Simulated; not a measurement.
# Sr3Mo: one candidate structure

Aim: relax Sr3Mo from this start, Li3N type (P6/mmm, No. 191), and see where it ends.

Computed with an electronic-structure code (DFT PBE, scalar-relativistic, plane waves, PAW, unless a step's input says otherwise).

### 1 Starting point

The structure is hexagonal, space group P6/mmm (No. 191). The conventional cell has a = 5.050 Å, b = 5.050 Å, c = 5.330 Å, α = 90.00°, β = 90.00°, γ = 120.00°. Sr (site symmetry 6/mmm) has 2 Mo at 2.67 Å as nearest neighbours. Sr (site symmetry -6m2) has 3 Sr at 2.92 Å and 3 Mo at 2.92 Å as nearest neighbours. Mo (site symmetry 6/mmm) is surrounded by 8 Sr at 2.67 to 2.92 Å.

Structure file:

```cif
data_structure
_symmetry_space_group_name_H-M 'P 1'
_symmetry_Int_Tables_number 1
_cell_length_a 5.0503
_cell_length_b 5.0503
_cell_length_c 5.3301
_cell_angle_alpha 90.000
_cell_angle_beta 90.000
_cell_angle_gamma 120.000
_cell_volume 117.73
loop_
_atom_site_label
_atom_site_type_symbol
_atom_site_fract_x
_atom_site_fract_y
_atom_site_fract_z
_atom_site_occupancy
Sr1 Sr 0.00000 0.00000 0.50000 1
Sr2 Sr 0.33333 0.66667 0.00000 1
Sr3 Sr 0.66667 0.33333 0.00000 1
Mo1 Mo 0.00000 0.00000 0.00000 1
```

This is candidate A: Li3N type (P6/mmm, No. 191).

### 2 Quick check of gap, pressure and forces (candidate A)

The input, input.yaml:

```yaml
crystal:
  lattice:
    - [5.0503091547, 0.0, 0.0]
    - [-2.5251545774, 4.373696025, 0.0]
    - [0.0, 0.0, 5.3300772368]
  atoms:
    - { symbol: Sr, position: [0.0, 0.0, 0.5] }
    - { symbol: Sr, position: [0.3333333333, 0.6666666667, 0.0] }
    - { symbol: Sr, position: [0.6666666667, 0.3333333333, 0.0] }
    - { symbol: Mo, position: [0.0, 0.0, 0.0] }
basis:
  ecutwfc: 420
kpoints:
  mp_grid: { grid: [6, 6, 4] }
hamiltonian:
  xc: pbe
scf:
  occupations: { method: gaussian, width: 0.1 }
  lower_state_search: "off"
output:
  forces: true
  stress: true
  eigenvalues: true
```

Started as:

```sh
> dft run input.yaml --threads 1 --pin off --max-ram 2560MiB --backend cpu --events-out ev --progress --plain --runs-dir out
```

The log of the run, shortened:

```text
[...]
SCF converged after 7 iterations
Free energy (F): -15582.627955 eV
[...]
E sigma→0 (E₀):  -15582.619217 eV
Entropy (-TS):   -0.017476 eV (-4.369 meV/atom)
Fermi energy:    10.036806 eV
[...]
--- Forces (eV/Å), atoms counted from 1 ---
  atom   1  Sr     0.00000000     0.00000000     0.00000000
  atom   2  Sr    -0.00000000     0.00000000     0.00000000
  atom   3  Sr    -0.00000000     0.00000000     0.00000000
  atom   4  Mo     0.00000000    -0.00000000     0.00000000
[...]
--- Stress (GPa, compression-positive) ---
       16.947400       0.000000       0.000000
       -0.000000      16.947400       0.000000
        0.000000       0.000000       9.620064
  P = ⅓ Tr σ = 14.5050 GPa (145.050 kbar)
--- Band table (eV; the first three rows and the last of 21) ---
  k-point 0: bands = ["-49.4419", "-25.1811", "-25.0612", "-24.5982", "-23.7938", "-23.6756", "-23.6756", "-8.0476", "-8.0476", "-7.4438", "-7.1324", "-7.1324", "-7.0625", "-6.6850", "-6.3435", "-6.3435", "6.4342", "8.7164", "8.7164", "8.8660", "9.5900", "10.4531", "10.4531", "12.0444", [...]
[...]
```

Wall time 3.5 s (1 thread of Arm Neoverse V2, shared host); peak memory 0.36 GiB.

From the probe: pressure 14.5 GPa, largest force 0.00 eV/Å, gap on this mesh none (metal). Stress or forces are large, so a loose relaxation on a coarse mesh comes first.

### 3 Coarse relaxation (candidate A)

input.yaml: that of step 2 with these lines changed.

```diff
@@ -23 +23,6 @@
   eigenvalues: true
+relax:
+  adjacent_minimum: "off"
+  f_tol: 0.04
+  max_steps: 70
+  cell: { stress_tol: 0.4 }
```

Started as:

```sh
> dft run input.yaml --threads 1 --pin off --max-ram 2560MiB --backend cpu --events-out ev --progress --plain --runs-dir out
```

The log of the run:

```text
Warning: RAYON_NUM_THREADS=1 ignored (pool sized by the plan → 1); use --threads N
Engine: dft, aarch64-unknown-linux-gnu
Pseudopotentials: kind: paw
Pseudopotential: Sr, paw, valence charge 10, recommended cutoff 420 eV (normal), Sr.paw
Pseudopotential: Mo, paw, valence charge 14, recommended cutoff 420 eV (normal), Mo.paw
Functional definition: PBE
  parameter kappa = 0.804
  parameter beta = 0.06672455060314922
  exchange = pbe_x(kappa = kappa, mu = beta*pi^2/3)
  correlation = pbe_c(beta = beta)
Crystal: 4 atoms, lattice volume = 117.734 Å³
Basis set: ecut = 420 eV, 2291 PW (Γ), exchange–correlation on 72×72×72 points (8 copies of the dense FFT grid, shifted against one another)
Bands: 27, of which v1, the nominal top of the filled ones, is band 22 counted from 1 (21 counted from 0)
Symmetry: 24 space group operations
Space group: P6/mmm (ITA 191), of the structure as read, at distance tolerance 4.9e-5 Å
k-points: 21 of 144
Non-local potential: Sr, projectors of the file, l = 0: 3, l = 1: 2, l = 2: 2
Non-local potential: Mo, projectors of the file, l = 0: 3, l = 1: 2, l = 2: 2, l = 3: 1
PAW form: soft (Blöchl's): semilocal exchange-correlation on the pseudo side does not see the compensation charge
PAW one-centre angular grid: Sr, 110 points (default); XC on 64 Gauss nodes
PAW one-centre angular grid: Mo, 590 points (default); XC on 64 Gauss nodes
Initial density: superposition of atomic densities (neutral atoms: chi_scale 0, normalization atom), corrected by the library's trained network
Initial wavefunctions: pseudopotential atomic-orbital guess
Functional: x = pbe(κ = 0.804, μ = 0.2195149727645171), c = pbe(β = 0.06672455060314922)
SCF iter   1: F=—  HF=-15582.645939 eV  |F-HF|=—  |Δ(HF+E_count)|=         —  Δρ=9.19e-3  dr2=1.57e-1  ethr=1.77e-3  ⟨swp⟩=8.5  Hψ=3092  notcnv=0
preconditioner: auto → Kerker (q_TF=auto, 2.316 Å⁻¹)  [metal: Δε(μ)=0.005 eV  Ē_g=12.134 eV  σ=0.100 eV  W_gap=0.03  n_scr=20 (ndim 8)  ℏωp=18.7 eV  f_vac=0.000  D(μ)=4.17/eV (n_scr^D=28)]
SCF iter   2: F=—  HF=-15582.632791 eV  |F-HF|=—  |Δ(HF+E_count)|=   1.31e-2  Δρ=4.70e-3  dr2=4.09e-2  ethr=3.56e-4  ⟨swp⟩=1.2  Hψ=740  notcnv=0
SCF iter   3: F=—  HF=-15582.628022 eV  |F-HF|=—  |Δ(HF+E_count)|=   4.77e-3  Δρ=7.33e-4  dr2=1.59e-3  ethr=9.29e-5  ⟨swp⟩=2.0  Hψ=671  notcnv=0
SCF iter   4: F=—  HF=-15582.627981 eV  |F-HF|=—  |Δ(HF+E_count)|=   4.05e-5  Δρ=3.29e-4  dr2=3.43e-4  ethr=3.61e-6  ⟨swp⟩=2.0  Hψ=661  notcnv=0
SCF iter   5: F=—  HF=-15582.627945 eV  |F-HF|=—  |Δ(HF+E_count)|=   3.63e-5  Δρ=9.17e-5  dr2=3.07e-5  ethr=7.79e-7  ⟨swp⟩=2.0  Hψ=679  notcnv=0
SCF iter   6: F=—  HF=-15582.627955 eV  |F-HF|=—  |Δ(HF+E_count)|=   9.63e-6  Δρ=2.75e-5  dr2=1.35e-6  ethr=6.98e-8  ⟨swp⟩=2.2  Hψ=721  notcnv=0
SCF iter   7: F=-15582.627955 eV  HF=-15582.627955 eV  |F-HF|=1.92e-8  |Δ(HF+E_count)|=   1.29e-7  Δρ=6.48e-6  dr2=6.70e-8  ethr=2.27e-10  ⟨swp⟩=6.5  Hψ=3244  notcnv=0
SCF 1 converged in 7 iterations: F = -15582.627955 eV  dr2 = 6.70e-8
relax step   1: F+E_penalty+E_count = -15582.62795480 eV  Δ(F+E_penalty+E_count) = +0.000e0 eV  max|allowed force component| = 3.469e-17 eV/Å  Δτ_max = 0.0000 Å  P = +14.505 GPa  Ω = 117.734 Å³  (7 SCF iters, dr2 threshold 1.00e-7 eV, accepted)
Crystal: 4 atoms, lattice volume = 133.025 Å³
Basis set: ecut = 420 eV, 2593 PW (Γ), exchange–correlation on 72×72×72 points (8 copies of the dense FFT grid, shifted against one another)
Initial density: handed on by an earlier stage of this run
Initial wavefunctions: those handed on with the density
iter 1 solved again at ethr=6.56e-4 eV; its pass at ethr=3.10e-3 eV (dr2=2.88e-1 eV) is discarded
SCF iter   1: F=—  HF=-15583.774150 eV  |F-HF|=—  |Δ(HF+E_count)|=         —  Δρ=8.11e-3  dr2=2.90e-1  ethr=6.56e-4  ⟨swp⟩=1.1  Hψ=3452  notcnv=0
preconditioner: auto → Kerker (q_TF=auto, 2.269 Å⁻¹)  [metal: Δε(μ)=0.037 eV  Ē_g=2.229 eV  σ=0.100 eV  W_gap=0.20  n_scr=20 (ndim 8)  ℏωp=11.2 eV  f_vac=0.000  D(μ)=6.96/eV (n_scr^D=70)]
SCF iter   2: F=—  HF=-15583.737987 eV  |F-HF|=—  |Δ(HF+E_count)|=   3.62e-2  Δρ=4.09e-3  dr2=8.97e-2  ethr=6.56e-4  ⟨swp⟩=1.0  Hψ=568  notcnv=0
SCF iter   3: F=—  HF=-15583.720359 eV  |F-HF|=—  |Δ(HF+E_count)|=   1.76e-2  Δρ=1.43e-3  dr2=1.46e-2  ethr=2.04e-4  ⟨swp⟩=1.8  Hψ=611  notcnv=0
SCF iter   4: F=—  HF=-15583.717424 eV  |F-HF|=—  |Δ(HF+E_count)|=   2.93e-3  Δρ=4.75e-4  dr2=7.74e-4  ethr=3.32e-5  ⟨swp⟩=2.0  Hψ=672  notcnv=0
SCF iter   5: F=—  HF=-15583.717321 eV  |F-HF|=—  |Δ(HF+E_count)|=   1.03e-4  Δρ=1.55e-4  dr2=5.18e-5  ethr=1.76e-6  ⟨swp⟩=2.4  Hψ=905  notcnv=0
SCF iter   6: F=—  HF=-15583.717379 eV  |F-HF|=—  |Δ(HF+E_count)|=   5.73e-5  Δρ=4.22e-5  dr2=3.58e-6  ethr=1.18e-7  ⟨swp⟩=2.1  Hψ=763  notcnv=0
SCF iter   7: F=-15583.717381 eV  HF=-15583.717381 eV  |F-HF|=8.25e-8  |Δ(HF+E_count)|=   1.85e-6  Δρ=1.44e-5  dr2=3.68e-7  ethr=9.09e-10  ⟨swp⟩=8.2  Hψ=2904  notcnv=0
SCF 2 converged in 7 iterations: F = -15583.717381 eV  dr2 = 3.68e-7
relax step   2: F+E_penalty+E_count = -15583.71738072 eV  Δ(F+E_penalty+E_count) = -1.089e0 eV  max|allowed force component| = 6.823e-17 eV/Å  Δτ_max = 0.0000 Å  P = +7.750 GPa  Ω = 133.025 Å³  energy of the carried Pulay correction = -7.484e-4 eV  (7 SCF iters, dr2 threshold 4.00e-7 eV, accepted)
Crystal: 4 atoms, lattice volume = 150.256 Å³
Basis set: ecut = 420 eV, 2959 PW (Γ), exchange–correlation on 72×72×72 points (8 copies of the dense FFT grid, shifted against one another)
iter 1 solved again at ethr=3.53e-4 eV; its pass at ethr=3.10e-3 eV (dr2=1.55e-1 eV) is discarded
SCF iter   1: F=—  HF=-15584.350181 eV  |F-HF|=—  |Δ(HF+E_count)|=         —  Δρ=6.16e-3  dr2=1.60e-1  ethr=3.53e-4  ⟨swp⟩=1.0  Hψ=3076  notcnv=0
preconditioner: auto → Kerker (q_TF=auto, 2.223 Å⁻¹)  [metal: Δε(μ)=0.028 eV  Ē_g=2.068 eV  σ=0.100 eV  W_gap=0.16  n_scr=20 (ndim 8)  ℏωp=10.5 eV  f_vac=0.000  D(μ)=6.56/eV (n_scr^D=58)]
SCF iter   2: F=—  HF=-15584.328069 eV  |F-HF|=—  |Δ(HF+E_count)|=   2.21e-2  Δρ=3.46e-3  dr2=6.57e-2  ethr=3.53e-4  ⟨swp⟩=1.0  Hψ=567  notcnv=0
SCF iter   3: F=—  HF=-15584.313571 eV  |F-HF|=—  |Δ(HF+E_count)|=   1.45e-2  Δρ=1.08e-3  dr2=9.77e-3  ethr=1.49e-4  ⟨swp⟩=2.1  Hψ=672  notcnv=0
SCF iter   4: F=—  HF=-15584.311893 eV  |F-HF|=—  |Δ(HF+E_count)|=   1.68e-3  Δρ=3.82e-4  dr2=4.93e-4  ethr=2.22e-5  ⟨swp⟩=2.0  Hψ=675  notcnv=0
SCF iter   5: F=—  HF=-15584.311870 eV  |F-HF|=—  |Δ(HF+E_count)|=   2.31e-5  Δρ=1.69e-4  dr2=1.03e-4  ethr=1.12e-6  ⟨swp⟩=2.4  Hψ=876  notcnv=0
SCF iter   6: F=—  HF=-15584.311945 eV  |F-HF|=—  |Δ(HF+E_count)|=   7.48e-5  Δρ=5.31e-5  dr2=7.34e-6  ethr=2.34e-7  ⟨swp⟩=1.4  Hψ=580  notcnv=0
SCF iter   7: F=-15584.311949 eV  HF=-15584.311948 eV  |F-HF|=2.05e-7  |Δ(HF+E_count)|=   3.64e-6  Δρ=1.40e-5  dr2=3.17e-7  ethr=9.09e-10  ⟨swp⟩=6.8  Hψ=3051  notcnv=0
SCF 3 converged in 7 iterations: F = -15584.311949 eV  dr2 = 3.17e-7
relax step   3: F+E_penalty+E_count = -15584.31194866 eV  Δ(F+E_penalty+E_count) = -5.946e-1 eV  max|allowed force component| = 6.245e-17 eV/Å  Δτ_max = 0.0000 Å  P = +3.304 GPa  Ω = 150.256 Å³  energy of the carried Pulay correction = -1.489e-3 eV  (7 SCF iters, dr2 threshold 4.00e-7 eV, accepted)
Crystal: 4 atoms, lattice volume = 166.743 Å³
Basis set: ecut = 420 eV, 3307 PW (Γ), exchange–correlation on 72×72×72 points (8 copies of the dense FFT grid, shifted against one another)
iter 1 solved again at ethr=4.78e-4 eV; its pass at ethr=3.10e-3 eV (dr2=2.10e-1 eV) is discarded
SCF iter   1: F=—  HF=-15584.551529 eV  |F-HF|=—  |Δ(HF+E_count)|=         —  Δρ=7.37e-3  dr2=2.19e-1  ethr=4.78e-4  ⟨swp⟩=1.0  Hψ=3119  notcnv=0
preconditioner: auto → Kerker (q_TF=auto, 2.185 Å⁻¹)  [metal: Δε(μ)=0.022 eV  Ē_g=1.952 eV  σ=0.100 eV  W_gap=0.12  n_scr=26 (ndim 8)  ℏωp=10.0 eV  f_vac=0.000  D(μ)=6.88/eV (n_scr^D=58)]
SCF iter   2: F=—  HF=-15584.529338 eV  |F-HF|=—  |Δ(HF+E_count)|=   2.22e-2  Δρ=3.58e-3  dr2=5.85e-2  ethr=4.78e-4  ⟨swp⟩=1.1  Hψ=570  notcnv=0
SCF iter   3: F=—  HF=-15584.518974 eV  |F-HF|=—  |Δ(HF+E_count)|=   1.04e-2  Δρ=9.31e-4  dr2=8.38e-3  ethr=1.33e-4  ⟨swp⟩=2.0  Hψ=671  notcnv=0
SCF iter   4: F=—  HF=-15584.517462 eV  |F-HF|=—  |Δ(HF+E_count)|=   1.51e-3  Δρ=2.79e-4  dr2=4.31e-4  ethr=1.90e-5  ⟨swp⟩=2.0  Hψ=634  notcnv=0
SCF iter   5: F=—  HF=-15584.517444 eV  |F-HF|=—  |Δ(HF+E_count)|=   1.79e-5  Δρ=1.58e-4  dr2=8.75e-5  ethr=9.79e-7  ⟨swp⟩=2.3  Hψ=774  notcnv=0
SCF iter   6: F=—  HF=-15584.517451 eV  |F-HF|=—  |Δ(HF+E_count)|=   6.57e-6  Δρ=5.18e-5  dr2=8.01e-6  ethr=1.99e-7  ⟨swp⟩=1.6  Hψ=632  notcnv=0
SCF iter   7: F=—  HF=-15584.517453 eV  |F-HF|=—  |Δ(HF+E_count)|=   2.66e-6  Δρ=1.56e-5  dr2=5.53e-7  ethr=1.82e-8  ⟨swp⟩=2.0  Hψ=738  notcnv=0
SCF iter   8: F=-15584.517453 eV  HF=-15584.517453 eV  |F-HF|=8.48e-9  |Δ(HF+E_count)|=   1.52e-7  Δρ=4.22e-6  dr2=4.52e-8  ethr=9.09e-10  ⟨swp⟩=7.5  Hψ=2484  notcnv=0
SCF 4 converged in 8 iterations: F = -15584.517453 eV  dr2 = 4.52e-8
relax step   4: F+E_penalty+E_count = -15584.51745343 eV  Δ(F+E_penalty+E_count) = -2.055e-1 eV  max|allowed force component| = 1.475e-17 eV/Å  Δτ_max = 0.0000 Å  P = +0.577 GPa  Ω = 166.743 Å³  energy of the carried Pulay correction = -2.122e-3 eV  (8 SCF iters, dr2 threshold 4.00e-7 eV, accepted)
Crystal: 4 atoms, lattice volume = 172.062 Å³
Basis set: ecut = 420 eV, 3379 PW (Γ), exchange–correlation on 72×72×72 points (8 copies of the dense FFT grid, shifted against one another)
iter 1 solved again at ethr=2.12e-5 eV; its pass at ethr=3.10e-3 eV (dr2=9.32e-3 eV) is discarded
SCF iter   1: F=—  HF=-15584.526479 eV  |F-HF|=—  |Δ(HF+E_count)|=         —  Δρ=1.72e-3  dr2=1.11e-2  ethr=2.12e-5  ⟨swp⟩=1.0  Hψ=2986  notcnv=0
preconditioner: auto → Kerker (q_TF=auto, 2.174 Å⁻¹)  [metal: Δε(μ)=0.010 eV  Ē_g=1.904 eV  σ=0.100 eV  W_gap=0.05  n_scr=28 (ndim 8)  ℏωp=9.8 eV  f_vac=0.000  D(μ)=6.92/eV (n_scr^D=58)]
SCF iter   2: F=—  HF=-15584.525532 eV  |F-HF|=—  |Δ(HF+E_count)|=   9.47e-4  Δρ=7.88e-4  dr2=2.40e-3  ethr=2.12e-5  ⟨swp⟩=1.5  Hψ=582  notcnv=0
SCF iter   3: F=—  HF=-15584.525160 eV  |F-HF|=—  |Δ(HF+E_count)|=   3.73e-4  Δρ=2.38e-4  dr2=5.33e-4  ethr=5.46e-6  ⟨swp⟩=2.0  Hψ=659  notcnv=0
SCF iter   4: F=—  HF=-15584.525064 eV  |F-HF|=—  |Δ(HF+E_count)|=   9.57e-5  Δρ=8.57e-5  dr2=3.39e-5  ethr=1.21e-6  ⟨swp⟩=1.9  Hψ=628  notcnv=0
SCF iter   5: F=—  HF=-15584.525006 eV  |F-HF|=—  |Δ(HF+E_count)|=   5.77e-5  Δρ=3.66e-5  dr2=3.54e-6  ethr=7.71e-8  ⟨swp⟩=2.3  Hψ=799  notcnv=0
SCF iter   6: F=-15584.525008 eV  HF=-15584.525008 eV  |F-HF|=1.97e-7  |Δ(HF+E_count)|=   1.36e-6  Δρ=1.12e-5  dr2=3.37e-7  ethr=9.09e-10  ⟨swp⟩=5.1  Hψ=2735  notcnv=0
SCF 5 converged in 6 iterations: F = -15584.525008 eV  dr2 = 3.37e-7
relax step   5: F+E_penalty+E_count = -15584.52500771 eV  Δ(F+E_penalty+E_count) = -7.554e-3 eV  max|allowed force component| = 1.836e-17 eV/Å  Δτ_max = 0.0000 Å  P = -0.084 GPa  Ω = 172.062 Å³  energy of the carried Pulay correction = -2.307e-3 eV  (6 SCF iters, dr2 threshold 4.00e-7 eV, accepted)
Basis set: ecut = 420 eV, 3379 PW (Γ), exchange–correlation on 80×80×80 points (8 copies of the dense FFT grid, shifted against one another)
Initial wavefunctions: pseudopotential atomic-orbital guess (no wavefunctions were taken with the density)
iter 1 solved again at ethr=2.80e-6 eV; its pass at ethr=3.10e-3 eV (dr2=1.23e-3 eV) is discarded
SCF iter   1: F=—  HF=-15584.540533 eV  |F-HF|=—  |Δ(HF+E_count)|=         —  Δρ=5.89e-4  dr2=2.03e-4  ethr=2.80e-6  ⟨swp⟩=3.0  Hψ=4374  notcnv=0
preconditioner: auto → Kerker (q_TF=auto, 2.174 Å⁻¹)  [metal: Δε(μ)=0.025 eV  Ē_g=1.907 eV  σ=0.100 eV  W_gap=0.14  n_scr=28 (ndim 8)  ℏωp=9.8 eV  f_vac=0.000  D(μ)=6.90/eV (n_scr^D=58)]
SCF iter   2: F=—  HF=-15584.541655 eV  |F-HF|=—  |Δ(HF+E_count)|=   1.12e-3  Δρ=2.84e-4  dr2=1.80e-5  ethr=4.61e-7  ⟨swp⟩=2.4  Hψ=820  notcnv=0
SCF iter   3: F=—  HF=-15584.542025 eV  |F-HF|=—  |Δ(HF+E_count)|=   3.70e-4  Δρ=6.12e-5  dr2=9.45e-7  ethr=4.10e-8  ⟨swp⟩=2.0  Hψ=1029  notcnv=0
SCF iter   4: F=—  HF=-15584.542046 eV  |F-HF|=—  |Δ(HF+E_count)|=   2.09e-5  Δρ=4.68e-6  dr2=5.30e-8  ethr=2.15e-9  ⟨swp⟩=2.0  Hψ=1033  notcnv=0
SCF iter   5: F=—  HF=-15584.542046 eV  |F-HF|=—  |Δ(HF+E_count)|=   1.51e-8  Δρ=2.22e-6  dr2=1.92e-8  ethr=1.20e-10  ⟨swp⟩=2.0  Hψ=939  notcnv=0
SCF iter   6: F=—  HF=-15584.542046 eV  |F-HF|=—  |Δ(HF+E_count)|=  5.35e-10  Δρ=1.00e-6  dr2=4.15e-9  ethr=4.36e-11  ⟨swp⟩=2.0  Hψ=654  notcnv=0
SCF iter   7: F=-15584.542046 eV  HF=-15584.542046 eV  |F-HF|=1.37e-9  |Δ(HF+E_count)|=  3.27e-11  Δρ=8.18e-7  dr2=1.74e-9  ethr=5.82e-12  ⟨swp⟩=5.7  Hψ=2330  notcnv=0
SCF 6 converged in 7 iterations: F = -15584.542046 eV  dr2 = 1.74e-9
relax step   6: F+E_penalty+E_count = -15584.54204577 eV  Δ(F+E_penalty+E_count) = -1.704e-2 eV  max|allowed force component| = 2.067e-17 eV/Å  Δτ_max = 0.0000 Å  P = +0.098 GPa  Ω = 172.062 Å³  stress off target by 1.87e-1 GPa  SCF on the basis re-selected at this cell (its energy is not comparable with the rows above)  (7 SCF iters)
basis re-selected at this cell: Δ(F+E_penalty+E_count) = -1.704e-2 eV, ΔP = +0.182 GPa vs the last step (what re-selecting the basis moved, of the pressure what is left beyond the Pulay correction that the steps carried, after the strain that the cell walked since its last selection, with what the two solves' SCF thresholds leave and, on support functions, any second-order correction that the steps lacked; it is no measure of the basis error at this ecutwfc). The dense FFT grid was sized anew with the basis: this SCF ran on 40×40×40 points, the steps before it on 36×36×36, so part of this shift can come from that change (see relax.cell in the input reference). This SCF's stress stands 1.87e-1 GPa from its target on what of the cell is left free (relax.cell.stress_tol is 4.00e-1 GPa) and its largest allowed force component is 2.07e-17 eV/Å (relax.f_tol is 4.00e-2 eV/Å): within both
SCF converged after 7 iterations
Free energy (F): -15584.542046 eV
Harris-Foulkes:  -15584.542046 eV  (|F-HF|=1.37e-9)
Internal energy: -15584.507481 eV  (E = F + TS)
E sigma→0 (E₀):  -15584.524764 eV
Entropy (-TS):   -0.034564 eV (-8.641 meV/atom)
Fermi energy:    6.083755 eV
--- Per-component energies (eV) ---
  E_band       = -592.292982
  E_kinetic    = 1172.906944
  E_local      = -4277.901584  (includes V_loc(G=0)·N_el)
  E_nonlocal   = 754.560827
  E_hartree    = 1366.482914
  E_xc         = -697.724526
  E_vxc        = -707.615573  (∫ρ·V_xc dr)
  E_paw        = -11286.526214  (= ΣΔE_a)
  E_vpaw       = -267.211883  (= ΣTr[D̂ρ^β])
  E_aug_tail   = 0.000043  (compensation charges beyond the density's cutoff)
  E_ewald      = -2616.305886
  E_smearing   = -0.034564  (= −TS)
  E_closure    = 0.000000  (closes the sum)
  Σ components = -15584.542046   (vs F -15584.542046, Δ=0.00e0)
--- Forces (eV/Å), atoms counted from 1 ---
  atom   1  Sr     0.00000000    -0.00000000     0.00000000
  atom   2  Sr    -0.00000000     0.00000000     0.00000000
  atom   3  Sr     0.00000000    -0.00000000     0.00000000
  atom   4  Mo     0.00000000    -0.00000000     0.00000000
  max |Σ_I F_I| component: 4.63e-18 eV/Å
--- Stress (GPa, compression-positive) ---
        0.187028       0.000000       0.000000
        0.000000       0.187028       0.000000
        0.000000       0.000000      -0.079237
  P = ⅓ Tr σ = 0.0983 GPa (0.983 kbar)
--- Band table (eV; the first three rows and the last of 21) ---
  k-point 0: bands = ["-53.7305", "-29.4726", "-29.3450", "-29.1893", "-27.9011", "-27.9011", "-27.7898", "-11.7616", "-11.7616", "-11.5590", "-11.3879", "-11.2606", "-11.2606", "-11.2080", "-11.1733", "-11.1733", "2.7097", "5.3739", "5.5802", "5.5802", "6.1503", "6.1693", "6.1693", "7.2384", "7.2384", "8.0625", "8.4460"]
  k-point 1: bands = ["-53.7305", "-29.4725", "-29.3450", "-29.2057", "-27.9011", "-27.9011", "-27.7676", "-11.7614", "-11.7614", "-11.5574", "-11.3890", "-11.2574", "-11.2545", "-11.2545", "-11.1809", "-11.1809", "3.0137", "5.3614", "5.7813", "5.7813", "6.2208", "6.2208", "6.2471", "7.0991", "7.0991", "7.6987", "7.6987"]
  k-point 2: bands = ["-53.7305", "-29.4724", "-29.3450", "-29.2217", "-27.9011", "-27.9011", "-27.7458", "-11.7613", "-11.7613", "-11.5545", "-11.3901", "-11.3077", "-11.2467", "-11.2467", "-11.1902", "-11.1902", "3.4360", "4.9164", "6.0700", "6.0700", "6.2890", "6.2890", "6.8047", "6.8677", "6.8677", "7.3411", "7.3411"]
  k-point 20: bands = ["-53.7304", "-29.4109", "-29.4109", "-29.2216", "-27.8989", "-27.8989", "-27.7458", "-11.8507", "-11.4805", "-11.4805", "-11.4784", "-11.4784", "-11.3005", "-11.2419", "-11.2419", "-11.1026", "4.9953", "5.2600", "5.2600", "5.5779", "5.5779", "5.8262", "6.6164", "6.6164", "6.9287", "7.6803", "7.6803"]
--- Relaxed structure (5 steps of the walk, 5 accepted, 1 SCFs on fresh bases) ---
  F+E_penalty+E_count = -15584.54204577 eV   max|allowed force component| = 2.067e-17 eV/Å   (the final SCF, on the basis selected at the relaxed cell)
  cell:  # Å, volume = 172.0616 Å³
    - [5.85079239715476, 3.344287819590436e-11, 0.0]
    - [-2.9253961986063426, 5.066934848188153, 0.0]
    - [0.0, 0.0, 5.803953598285124]
  atoms:
    - { symbol: Sr, position: [-2.9480183432623737e-34, -2.2017190190884536e-34, 0.49999999999999994] }
    - { symbol: Sr, position: [0.3333333333333332, 0.6666666666666667, 0.0] }
    - { symbol: Sr, position: [0.6666666666666669, 0.3333333333333333, 0.0] }
    - { symbol: Mo, position: [4.4945318205983705e-34, 4.770391208037476e-34, 0.0] }
```

Run time: 25 s. Hardware: 1 thread of Arm Neoverse V2, shared host; peak memory 0.42 GiB.

Relaxation path:

| step | E - E(step 1) (eV/cell) | largest force component (eV/Å) | pressure (GPa) | volume (Å³) |
| --- | --- | --- | --- | --- |
| 1 | 0.0000 | 0.0000 | 14.50 | 117.73 |
| 2 | -1.0894 | 0.0000 | 7.75 | 133.03 |
| 3 | -1.6840 | 0.0000 | 3.30 | 150.26 |
| 4 | -1.8895 | 0.0000 | 0.58 | 166.74 |
| 5 | -1.8971 | 0.0000 | -0.08 | 172.06 |
| 6 | -1.9141 | 0.0000 | 0.10 | 172.06 |

Step 1 is the start. Step 6 repeats the geometry before it on a plane-wave basis chosen anew for that cell, so its energy need not be comparable with the rows above.

|  | before | after | change |
| --- | --- | --- | --- |
| a (Å) | 5.050 | 5.851 | +15.9 % |
| b (Å) | 5.050 | 5.851 | +15.9 % |
| c (Å) | 5.330 | 5.804 | +8.9 % |
| volume (Å³/atom) | 29.43 | 43.02 | +46.1 % |
| shortest distance (Å) | 2.665 | 2.902 | +8.9 % |
| space group (0.01 Å) | P6/mmm | P6/mmm | same |

The run keeps the 24 symmetry operations of the start, so it could not have lowered the symmetry.

[end of part 1 of 2]
